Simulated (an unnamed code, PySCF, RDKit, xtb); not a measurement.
# SnSiNCl: from the formula to a structure, part 2 of 2

Given the formula SnSiNCl and nothing else, which arrangement of the atoms is the most stable in the gas at 298.15 K, and what are its properties?

xtb, the unnamed code and PySCF; isolated molecules. Earlier steps stand in the parts before.

## (13) Frequencies after a tight-binding relaxation (GFN2-xTB)

start.xyz

```xyz
4
c638
Cl    -1.762724    -1.923946    -0.410632
N      0.512910     0.542290    -0.041539
Si     0.753916     1.729831     0.982856
Sn     0.243658    -0.981806    -1.396205
```

Command:

```bash
$ xtb start.xyz --gfn 2 --ohess tight
```

Log (excerpt; [...] marks lines left out):

```text
* xtb version 6.7.1
[...]
          :  # basis functions                  34          :
[...]
          :  # electrons                        20          :
[...]
          :  Hamiltonian                  GFN2-xTB          :
[...]
          :  net charge                          0          :
          :  unpaired electrons                  0          :
[...]
   *** convergence criteria satisfied after 29 iterations ***
[...]
   *** GEOMETRY OPTIMIZATION CONVERGED AFTER 10 ITERATIONS ***
[...]
   *** convergence criteria satisfied after 3 iterations ***
[...]
         ::                     SUMMARY                     ::
         :::::::::::::::::::::::::::::::::::::::::::::::::::::
         :: total energy             -11.383138524427 Eh    ::
         :: gradient norm              0.000176000763 Eh/a0 ::
         :: HOMO-LUMO gap              3.005674989535 eV    ::
         ::.................................................::
         :: SCC energy               -11.426530980600 Eh    ::
         :: -> isotropic ES            0.013100369340 Eh    ::
         :: -> anisotropic ES          0.014313565468 Eh    ::
         :: -> anisotropic XC         -0.011256542489 Eh    ::
         :: -> dispersion             -0.004270739056 Eh    ::
         :: repulsion energy           0.043392456173 Eh    ::
         :: add. restraining           0.000000000000 Eh    ::
         :: total charge               0.000000000000 e     ::
         :::::::::::::::::::::::::::::::::::::::::::::::::::::
[...]
        10        2.0000           -0.3484687              -9.4823 (HOMO)
        11                         -0.2380124              -6.4766 (LUMO)
[...]
     #   Z          covCN         q      C6AA      α(0)
     1  17 Cl       0.799    -0.361   110.704    16.095
     2   7 N        1.647    -0.407    31.234     8.243
     3  14 Si       0.851     0.375   224.733    32.578
     4  50 Sn       1.652     0.392   446.287    45.433
[...]
molecular dipole:
                 x           y           z       tot (Debye)
 q only:        1.380       1.310       0.027
   full:        1.604       1.021      -0.500       4.997
molecular quadrupole (traceless):
[...]
          | TOTAL ENERGY              -11.383138524450 Eh   |
          | TOTAL ENTHALPY            -11.371148098433 Eh   |
          | TOTAL FREE ENERGY         -11.410757207251 Eh   |
          | GRADIENT NORM               0.000174989040 Eh/α |
[...]
```

## (14) Electronic excitations (TD-PBE0/def2-SVPD)

An in-house driver calls PySCF's response routines at TD-PBE0/def2-SVPD; it has no typed input.

Log:

```text
coarse grid: 25880 points
cycle   1  E = -1014.6834200921  dE = -1.958e+01  |g| = 3.019e+00  |ddm| = 1.167e+01
cycle   2  E = -938.6718673260  dE =  7.601e+01  |g| = 1.066e+01  |ddm| = 2.949e+01
cycle   3  E = -1017.9714735582  dE = -7.930e+01  |g| = 8.864e-01  |ddm| = 2.951e+01
cycle   4  E = -1017.8562556378  dE =  1.152e-01  |g| = 1.158e+00  |ddm| = 2.547e+00
cycle   5  E = -1018.1622534142  dE = -3.060e-01  |g| = 3.656e-01  |ddm| = 1.303e+00
cycle   6  E = -1018.1977396723  dE = -3.549e-02  |g| = 7.468e-02  |ddm| = 4.117e-01
cycle   7  E = -1018.1990180482  dE = -1.278e-03  |g| = 3.334e-02  |ddm| = 1.267e-01
cycle   8  E = -1018.1993716482  dE = -3.536e-04  |g| = 3.868e-03  |ddm| = 4.766e-02
cycle   9  E = -1018.1993772374  dE = -5.589e-06  |g| = 4.712e-04  |ddm| = 6.744e-03
final grid: 48712 points
cycle  10  E = -1018.1993230276  dE = -4.905e-08  |g| = 4.718e-04  |ddm| = 2.297e-03
cycle  11  E = -1018.1993228824  dE =  1.453e-07  |g| = 8.811e-04  |ddm| = 1.447e-03
cycle  12  E = -1018.1993230852  dE = -2.028e-07  |g| = 2.634e-04  |ddm| = 9.072e-04
cycle  13  E = -1018.1993231030  dE = -1.785e-08  |g| = 2.227e-05  |ddm| = 2.518e-04
cycle  14  E = -1018.1993231032  dE = -1.410e-10  |g| = 5.659e-06  |ddm| = 4.561e-05
converged SCF energy = -1018.1993231032

Static polarisability (au): isotropic 96.878, principal 68.952 91.002 130.679

Singlet excitations
state   eV       nm        f      main configurations
  1   3.4492    359.5   0.03356   H->L 0.96
  2   3.8096    325.5   0.00640   H-1->L 0.96
  3   4.3018    288.2   0.02556   H-2->L 0.75, H->L+1 0.16
  4   4.6978    263.9   0.01315   H-3->L 0.81, H-5->L 0.08
  5   4.7105    263.2   0.10658   H->L+1 0.77, H-2->L 0.10, H-1->L+1 0.09
  6   4.8240    257.0   0.00023   H-2->L+1 0.34, H->L+2 0.34, H-1->L+2 0.14
  7   4.9663    249.7   0.01741   H-4->L 0.74, H-1->L+1 0.09
  8   4.9889    248.5   0.00014   H-2->L+1 0.49, H->L+2 0.39

Triplet excitations (Tamm-Dancoff, eV): 2.6165 3.6075 3.6594
```

The roots found:

```tsv
excited state	energy (eV)	strength
1	3.449	0.0336
2	3.810	0.0064
3	4.302	0.0256
4	4.698	0.0132
5	4.710	0.1066
6	4.824	0.0002
7	4.966	0.0174
8	4.989	0.0001
```

## (15) The cation at the same geometry (PBE0/def2-TZVPD)

input.yaml

```yaml
crystal:
  periodic: [false, false, false]
  atoms:
    - {symbol: Cl, position_ang: [-1.762724, -1.923946, -0.410632]}
    - {symbol: N, position_ang: [0.512910, 0.542290, -0.041539]}
    - {symbol: Si, position_ang: [0.753916, 1.729831, 0.982856]}
    - {symbol: Sn, position_ang: [0.243658, -0.981806, -1.396205]}
basis:
  gaussian:
    orbitals: def2-TZVPD
total_charge: 1
magnetization:
  spin_polarized: true
  initial_magnetization: 1
hamiltonian:
  xc: {name: PBE0}
```

Command:

```bash
$ dft run input.yaml --threads 1 --pin off --max-ram 2610MiB --events-out events.jsonl --progress --plain --runs-dir runs
```

Log:

```text
Warning: RAYON_NUM_THREADS=1 ignored (pool sized by the plan → 1); use --threads N
[... 2 set-up lines as earlier in the session ...]
  parameter a = 0.25
  parameter kappa = 0.804
  parameter beta = 0.06672455060314922
  exchange = (1 - a)*pbe_x(kappa = kappa, mu = beta*pi^2/3) + a*exact_x
  correlation = pbe_c(beta = beta)
1271 factors; their error is unknown
mean field evaluation 1: about -27680.7160 eV, gradient 7.7e1 eV
mean field evaluation 2: about -27546.2329 eV, gradient 1.3e2 eV
mean field evaluation 4: about -27701.5891 eV, gradient 2.6e1 eV
mean field evaluation 8: about -27706.1588 eV, gradient 7.1e-1 eV
mean field evaluation 16: about -27706.2961 eV, gradient 2.6e-2 eV
mean field evaluation 32: about -27706.2961 eV, gradient 3.3e-5 eV
mean field -27706.29614235 eV, -1018.1876032293 hartree, gradient 1.6e-5 eV, S^2 0.764519; 4 other end points of the search recorded, 0 dependent functions left out
reference -27706.29618318 eV, -1018.1876047299 hartree; 30, 29 occupied and 152, 153 virtual orbitals, 1271 factors
Total energy: -27706.29618318 eV, -1018.1876047299 hartree
```

Wall time 21 s (1 thread of Intel Xeon 6975P-C (Granite Rapids), shared host); peak memory 0.57 GiB.

Difference from the parent: 9.06 eV.

## (16) The anion at the same geometry (PBE0/def2-TZVPD)

input.yaml, as its differences from that of step 15:

```diff
@@ -10,3 +10,3 @@
     orbitals: def2-TZVPD
-total_charge: 1
+total_charge: -1
 magnetization:
@@ -15,2 +15,4 @@
 hamiltonian:
-  xc: {name: PBE0}
+  xc: pbe0
+scf:
+  lower_state_search: off
```

Command:

```bash
$ dft run input.yaml --threads 1 --pin off --max-ram 2610MiB --events-out events.jsonl --progress --plain --runs-dir runs
```

Log (excerpt; [...] marks lines left out):

```text
Warning: RAYON_NUM_THREADS=1 ignored (pool sized by the plan → 1); use --threads N
[... 2 set-up lines as earlier in the session ...]
[...]
1271 factors; their error is unknown
[...]
mean field -27716.61760794 eV, -1018.5669100937 hartree, gradient 9.1e-6 eV, S^2 0.771134; 0 other end points of the search recorded, 0 dependent functions left out
reference -27716.61764040 eV, -1018.5669112866 hartree; 31, 30 occupied and 151, 152 virtual orbitals, 1271 factors
Total energy: -27716.61764040 eV, -1018.5669112866 hartree
Checks for a lower state left out: stability, starts, cluster_reference, orbital_swaps, neighbouring_geometries, increment
```

It took 6.6 s on 1 thread of Intel Xeon 6975P-C (Granite Rapids), shared host; peak memory 0.51 GiB.

Parent less the species with the added electron: 1.26 eV.

## (17) The triplet at the same geometry (PBE0/def2-TZVPD)

input.yaml

```yaml
basis:
  gaussian:
    orbitals: def2-TZVPD
crystal:
  periodic: [false, false, false]
  atoms:
    - {symbol: Cl, position_ang: [-1.762724, -1.923946, -0.410632]}
    - {symbol: "N", position_ang: [0.512910, 0.542290, -0.041539]}
    - {symbol: Si, position_ang: [0.753916, 1.729831, 0.982856]}
    - {symbol: Sn, position_ang: [0.243658, -0.981806, -1.396205]}
hamiltonian:
  xc: {name: PBE0}
magnetization:
  spin_polarized: true
  initial_magnetization: 2
```

Command:

```bash
$ dft run input.yaml --threads 1 --pin off --max-ram 2610MiB --events-out events.jsonl --progress --plain --runs-dir runs
```

Log (excerpt; [...] marks lines left out):

```text
Warning: RAYON_NUM_THREADS=1 ignored (pool sized by the plan → 1); use --threads N
[... 7 set-up lines as earlier in the session ...]
1271 factors; their error is unknown
mean field evaluation 1: about -27699.0716 eV, gradient 5.5e1 eV
mean field evaluation 2: about -27604.1277 eV, gradient 1.2e2 eV
mean field evaluation 4: about -27706.0453 eV, gradient 2.7e1 eV
mean field evaluation 8: about -27712.5835 eV, gradient 5.4e-1 eV
mean field evaluation 16: about -27712.7163 eV, gradient 1.3e-2 eV
mean field evaluation 32: about -27712.5290 eV, gradient 2.0e0 eV
mean field -27712.71629921 eV, -1018.4235396421 hartree, gradient 2.7e-5 eV, S^2 2.009939; 2 other end points of the search recorded, 0 dependent functions left out
reference -27712.71633743 eV, -1018.4235410466 hartree; 31, 29 occupied and 151, 153 virtual orbitals, 1271 factors
Total energy: -27712.71633743 eV, -1018.4235410466 hartree
```

Run time: 13 s. Hardware: 1 thread of Intel Xeon 6975P-C (Granite Rapids), shared host; peak memory 0.59 GiB.

It lies 2.64 eV above the singlet.

## (18) Stability of the closed-shell solution (PBE0/def2-SVP)

mol.xyz

```xyz
4

Cl    -1.762724    -1.923946    -0.410632
N      0.512910     0.542290    -0.041539
Si     0.753916     1.729831     0.982856
Sn     0.243658    -0.981806    -1.396205
```

input.py

```python
from pyscf import gto, dft

mol = gto.Mole()
mol.atom = 'mol.xyz'
mol.verbose = 3
mol.ecp = {'Sn': 'def2-svp'}
mol.max_memory = 1860
mol.charge = 0
mol.basis = 'def2-svp'
mol.build()

mf = dft.RKS(mol)
mf.xc = 'pbe0'
mf = mf.density_fit(auxbasis='def2-universal-jkfit')
mf.max_cycle = 100
mf.grids.level = 3
mf.kernel()
if not mf.converged:
    mf = mf.newton().run(mf.mo_coeff, mf.mo_occ)

e_final = mf.e_tot
print('E(%s) = %.9f' % ('PBE0', e_final))
mo_i, mo_e, stable_i, stable_e = mf.stability(internal=True, external=True, return_status=True)
print('stable: internal', stable_i, 'external', stable_e)
```

Command:

```bash
$ OMP_NUM_THREADS=1 python input.py
```

Log:

```text
converged SCF energy = -1018.18394018687
E(PBE0) = -1018.183940187
<class 'pyscf.df.df_jk.DFRKS'> wavefunction is stable in the internal stability analysis
<class 'pyscf.df.df_jk.DFRKS'> wavefunction is stable in the real -> complex stability analysis
<class 'pyscf.df.df_jk.DFRKS'> wavefunction is stable in the RHF/RKS -> UHF/UKS stability analysis
stable: internal True external True
```

## (19) What came out

The summary covers parts 1 to 2.

| quantity | value |
| --- | --- |
| lowest structure found | [Si][N][Sn][Cl] ‡, singlet, Cs |
| next finalist | [Cl][Si][N][Sn] ‡, singlet, 12.3 kcal/mol higher in G |
| share at equilibrium, among the finalists | 100.0 % |
| funnel | 16 starts, 7 minima at GFN2-xTB, 6 screening runs, 3 relaxed, 3 ranked |
| harmonic wavenumbers, lowest and highest (B3LYP-D3(BJ)/def2-SVP) | 57 and 1280 cm⁻¹ |
| rotational constants, same geometry | 0.1214, 0.04297, 0.03174 cm⁻¹ |
| dipole moment (PBE0/def2-TZVPD) | 3.36 D |
| HOMO energy (PBE0/def2-TZVPD) | -7.31 eV |
| LUMO energy (PBE0/def2-TZVPD) | -2.81 eV |
| HOMO–LUMO gap (PBE0/def2-TZVPD) | 4.50 eV |
| lowest excitation (TD-PBE0/def2-SVPD) | 3.45 eV (f = 0.034) |
| strongest of the states computed, same level | 4.71 eV (f = 0.107) |
| lowest triplet excitation, same level, Tamm-Dancoff | 2.62 eV |
| vertical ionisation energy | 9.06 eV |
| vertical electron affinity | 1.26 eV |
| vertical triplet less singlet | +2.64 eV |

What this shows: The search ends on `[Si][N][Sn][Cl]` ‡. Among the finalists first place is clear (12.3 kcal/mol); structures outside the list aren't covered. r2SCAN-D4/def2-SVP, B3LYP-D3(BJ)/def2-SVP, HF/def2-TZVPP and MP2/def2-TZVPP already put its bonding pattern lowest among the structures in one piece. A large T1 diagnostic among the finalists warns that one reference determinant may not suffice. It concerns: the finalist [Cl][Si][N][Sn] ‡ (singlet). Spin-orbit coupling, which matters for elements this heavy, is left out. The search is not exhaustive (a finite list of starts, one conformer a finalist), so a lower isomer can't be ruled out. The lowest isomer need not be the one that is made and kept in a bottle, which depends on barriers.

‡ marks the bonded skeleton alone, with all bonds drawn single: no Lewis structure was assigned that passes a check against the bond lengths.
